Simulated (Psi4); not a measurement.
# GaClF (SMILES [F][Ga][Cl]) at UPBE0/cc-pVTZ

What is the energy change on altering one bond length of GaClF at UPBE0/cc-pVTZ? 

Program for the calculation: Psi4 1.11.

2 further runs of the same task are left out: 2 set aside as unsound or not needed.

## Step 1: Starting point

The species is GaClF (3 atoms), meant as a doublet with charge 0. SMILES: `[F][Ga][Cl]`. The coordinates come from a PBE0-D4/def2-TZVP relaxation.

Bond lengths: F1–Ga2 1.758 Å, Ga2–Cl3 2.157 Å. Angles: F1–Ga2–Cl3 117.7°.

## Step 2: The energy at UPBE0/cc-pVTZ

clfga.xyz

```xyz
3
ClFGa
F     -1.421100     0.295900    -0.754800
Ga     0.066400     0.649600     0.112200
Cl     1.343900    -1.010300     0.629300
```

calc.py

```python
import psi4

psi4.set_memory('1600 MB')
psi4.set_num_threads(1)
psi4.core.set_output_file('run.log', False)

with open('clfga.xyz') as f:
    atoms = ''.join(f.readlines()[2:])
m = psi4.geometry('0 2\n' + atoms + 'symmetry c1')

options = {'basis': 'cc-pVTZ', 'reference': 'uks', 'puream': True, 'e_convergence': 1e-09, 'd_convergence': 1e-08, 'scf_type': 'pk', 'dft_radial_points': 99, 'dft_spherical_points': 590, 'maxiter': 200}
psi4.set_options(options)

e_tot, wfn = psi4.energy("pbe0", return_wfn=True)
psi4.oeprop(wfn, "WIBERG_LOWDIN_INDICES", "MAYER_INDICES", "QUADRUPOLE", title="PBE0")
print(f'total energy {e_tot:.8f} hartree = {e_tot * 27.211386:.5f} eV')
for k, v in sorted(psi4.core.scalar_variables().items()):
    print(f'{k:45s} {v:18.10f}')
```

Launch:

```bash
python calc.py
```

run.log:

```text
[...]
  Running in c1 symmetry.
[...]
  Nuclear repulsion =  237.378679053417585
[...]
  Multiplicity = 2
[...]
  Nalpha       = 29
  Nbeta        = 28
[...]
    Number of basis functions: 107
[...]
   @UKS iter   1: -2483.19169637598679   -2.32475e+00   1.88261e-02 ADIIS/DIIS
[...]
   @UKS iter  14: -2484.55917438960932   -9.54969e-12   5.85184e-09 DIIS
[...]
   @S^2 Observed:                7.529092510E-01
[...]
    Orbital Energies [Eh]
    ---------------------
    Alpha Occupied:
       1A   -372.964152     2A   -101.738369     3A    -46.108152
       4A    -40.821819     5A    -40.820077     6A    -40.818504
       7A    -24.741983     8A     -9.541745     9A     -7.276097
      10A     -7.269564    11A     -7.269106    12A     -5.619992
      13A     -3.889932    14A     -3.884688    15A     -3.880652
      16A     -1.180844    17A     -0.923689    18A     -0.915476
      19A     -0.913277    20A     -0.912997    21A     -0.906151
      22A     -0.836677    23A     -0.503517    24A     -0.432580
      25A     -0.418628    26A     -0.413596    27A     -0.355153
      28A     -0.352521    29A     -0.271134
    Alpha Virtual:
[...]
  @UKS Final Energy: -2484.55917438960932
   => Energetics <=
    Nuclear Repulsion Energy =            237.3786790534175850
    One-Electron Energy =               -3932.2159677279696552
    Two-Electron Energy =                1295.8342971311481051
    DFT Exchange-Correlation Energy =     -85.5561828462056866
    Empirical Dispersion Energy =           0.0000000000000000
    VV10 Nonlocal Energy =                  0.0000000000000000
    Total Energy =                      -2484.5591743896093249
[...]
 Multipole Moments:
 ------------------------------------------------------------------------------------
     Multipole            Electronic (a.u.)      Nuclear  (a.u.)        Total (a.u.)
 ------------------------------------------------------------------------------------
 L = 1.  Multiply by 2.5417464519 to convert [e a0] to [Debye]
 Dipole X            :         -1.0109802            1.4061565            0.3951763
 Dipole Y            :          3.2977517           -2.5881039            0.7096479
 Dipole Z            :          0.0000000            0.0000000            0.0000000
 Magnitude           :                                                    0.8122588
 L = 2.  Multiply by 1.3450342976 to convert [e a0^2] to [Debye ang]
 Quadrupole XX       :       -234.2001171          205.0845937          -29.1155234
 Quadrupole XY       :        104.2718743         -103.5943440            0.6775303
[...]
```

Standard output:

```text
total energy -2484.55917439 hartree = -67608.29873 eV
CURRENT ENERGY                                  -2484.5591743896
CURRENT REFERENCE ENERGY                        -2484.5591743896
DD SOLVATION ENERGY                                 0.0000000000
DFT FUNCTIONAL TOTAL ENERGY                     -2484.5591743896
DFT TOTAL ENERGY                                -2484.5591743896
DFT VV10 ENERGY                                     0.0000000000
DFT XC ENERGY                                     -85.5561828462
GRID ELECTRONS ALPHA                               29.0000008074
GRID ELECTRONS BETA                                28.0000007328
GRID ELECTRONS TOTAL                               57.0000015402
NUCLEAR REPULSION ENERGY                          237.3786790534
ONE-ELECTRON ENERGY                             -3932.2159677280
PCM POLARIZATION ENERGY                             0.0000000000
PE ENERGY                                           0.0000000000
SCF ITERATION ENERGY                            -2484.5591743896
SCF ITERATIONS                                     14.0000000000
SCF TOTAL ENERGY                                -2484.5591743896
TWO-ELECTRON ENERGY                              1295.8342971311
XC GRID RADIAL POINTS                              99.0000000000
XC GRID SPHERICAL POINTS                          590.0000000000
XC GRID TOTAL POINTS                           166868.0000000000
```

Run time: 36 s. Hardware: 1 thread of Intel Xeon 6975P-C (Granite Rapids), shared host; peak memory 1.4 GiB.

## Step 3: The distorted shape: energy and forces at UPBE0/cc-pVTZ

clfga.json

```json
{
  "schema_name": "qcschema_input",
  "schema_version": 1,
  "molecule": {
    "schema_name": "qcschema_molecule",
    "schema_version": 2,
    "symbols": ["F", "Ga", "Cl"],
    "geometry": [-3.10707825, 0.45892377, -1.67209204, 0.12547781, 1.22756609, 0.21202727, 2.53960294, -1.9091903, 1.18920465],
    "molecular_charge": 0,
    "molecular_multiplicity": 2,
    "fix_symmetry": "c1"
  },
  "driver": "gradient",
  "model": {
    "method": "pbe0",
    "basis": "cc-pVTZ"
  },
  "keywords": {
    "reference": "uks",
    "puream": true,
    "e_convergence": 1e-09,
    "d_convergence": 1e-08,
    "scf_type": "pk",
    "dft_radial_points": 99,
    "dft_spherical_points": 590,
    "maxiter": 200,
    "scf_properties": ["DIPOLE", "MULLIKEN_CHARGES", "LOWDIN_CHARGES"]
  }
}
```

Launch:

```bash
psi4 --qcschema clfga.json -n 1 --memory 1600MB
```

stdout, cut to the lines that bear on the results:

```text
[...]
  Running in c1 symmetry.
[...]
  Nuclear repulsion =  224.940798713621746
[...]
  Multiplicity = 2
[...]
  Nalpha       = 29
  Nbeta        = 28
[...]
    Number of basis functions: 107
[...]
   @UKS iter   1: -2483.14906848059218   -2.50449e+00   1.86712e-02 ADIIS/DIIS
[...]
   @UKS iter  16: -2484.53961024825639   -4.09273e-12   8.47840e-09 DIIS
[...]
   @S^2 Observed:                7.548756713E-01
[...]
  @UKS Final Energy: -2484.53961024825639
   => Energetics <=
    Nuclear Repulsion Energy =            224.9407987136217457
    One-Electron Energy =               -3907.1216333991924330
    Two-Electron Energy =                1283.1504492614451465
    DFT Exchange-Correlation Energy =     -85.5092248241309676
    Empirical Dispersion Energy =           0.0000000000000000
    VV10 Nonlocal Energy =                  0.0000000000000000
    Total Energy =                      -2484.5396102482563947
[...]
 Multipole Moments:
 ------------------------------------------------------------------------------------
     Multipole            Electronic (a.u.)      Nuclear  (a.u.)        Total (a.u.)
 ------------------------------------------------------------------------------------
 L = 1.  Multiply by 2.5417464519 to convert [e a0] to [Debye]
 Dipole X            :         -0.4208585            1.3143474            0.8934890
 Dipole Y            :          3.3629817           -2.6070652            0.7559165
 Dipole Z            :          0.0000000           -0.0000000            0.0000000
 Magnitude           :                                                    1.1703556
[...]
  Mulliken Charges: (a.u.)
   Center  Symbol    Alpha    Beta     Spin     Total
       1     F     4.78104  4.62918  0.15186 -0.41021
       2    GA    15.56032 14.87384  0.68648  0.56583
       3    CL     8.65864  8.49698  0.16166 -0.15562
[...]
  -Total Gradient:
     Atom            X                  Y                   Z
    ------   -----------------  -----------------  -----------------
       1       -0.059899378992    -0.012752155942    -0.000000000000
       2        0.059261783984     0.013977508826    -0.000000000001
       3        0.000618752747    -0.001258706853    -0.000000000000
[...]
```

The result, in JSON:

```text
{
 "driver": "gradient",
 "model": {
  "method": "pbe0",
  "basis": "cc-pVTZ"
 },
 "success": true,
 "return_result": [-0.05989937899245654, -0.012752155942089848, -6.607050634830146e-15, 0.05926178398430944, 0.013977508826410995, -7.278762872049048e-13, 0.000618752747200399, -0.001258706852580102, -3.486976165642125e-14],
 "properties": {
  "calcinfo_nbasis": 107,
  "calcinfo_nmo": 107,
  "calcinfo_nalpha": 29,
  "calcinfo_nbeta": 28,
  "calcinfo_natom": 3,
  "nuclear_repulsion_energy": 224.94079871362175,
  "return_energy": -2484.5396102482564,
  "return_gradient": [-0.05989937899245654, -0.012752155942089848, -6.607050634830146e-15, 0.05926178398430944, 0.013977508826410995, -7.278762872049048e-13, 0.000618752747200399, -0.001258706852580102, -3.486976165642125e-14],
  "scf_one_electron_energy": -3907.1216333991924,
  "scf_two_electron_energy": 1283.1504492614451,
  "scf_xc_energy": -85.50922482413097,
  "scf_dipole_moment": [0.8934889521158169, 0.7559165178102312, 2.681423940153649e-15],
  "scf_total_energy": -2484.5396102482564,
  "scf_total_gradient": [-0.05989937899245654, -0.012752155942089848, -6.607050634830146e-15, 0.05926178398430944, 0.013977508826410995, -7.278762872049048e-13, 0.000618752747200399, -0.001258706852580102, -3.486976165642125e-14],
  "scf_iterations": 16
 }
}
```

It took 2.2 min on 1 thread of Intel Xeon 6975P-C (Granite Rapids), shared host; peak memory 1.4 GiB.

## Step 4: Outcome

Level: UPBE0/cc-pVTZ.

| quantity | value |
| --- | --- |
| first shape: total energy | -2484.55917 Eh |
| first shape: dipole moment | 2.06 D |
| first shape: HOMO energy (highest over α and β) | -7.38 eV |
| first shape: LUMO energy (lowest over α and β) | -4.16 eV |
| first shape: ⟨S²⟩ | 0.753 |
| distorted shape: total energy | -2484.53961 Eh |
| distorted shape: dipole moment | 2.97 D |
| distorted shape: HOMO energy (highest over α and β) | -7.84 eV |
| distorted shape: LUMO energy (lowest over α and β) | -4.71 eV |
| distorted shape: ⟨S²⟩ | 0.755 |
| distorted shape: largest force on an atom | 3.149 eV/Å |
| energy change with the F1–Ga2 bond stretched from 1.758 to 2.021 Å | 0.532 eV |

With the F1–Ga2 bond stretched from 1.758 to 2.021 Å the energy rises by 0.53 eV (51.4 kJ/mol). Mulliken charges (distorted shape) run from -0.41 on F1 to +0.57 on Ga2.
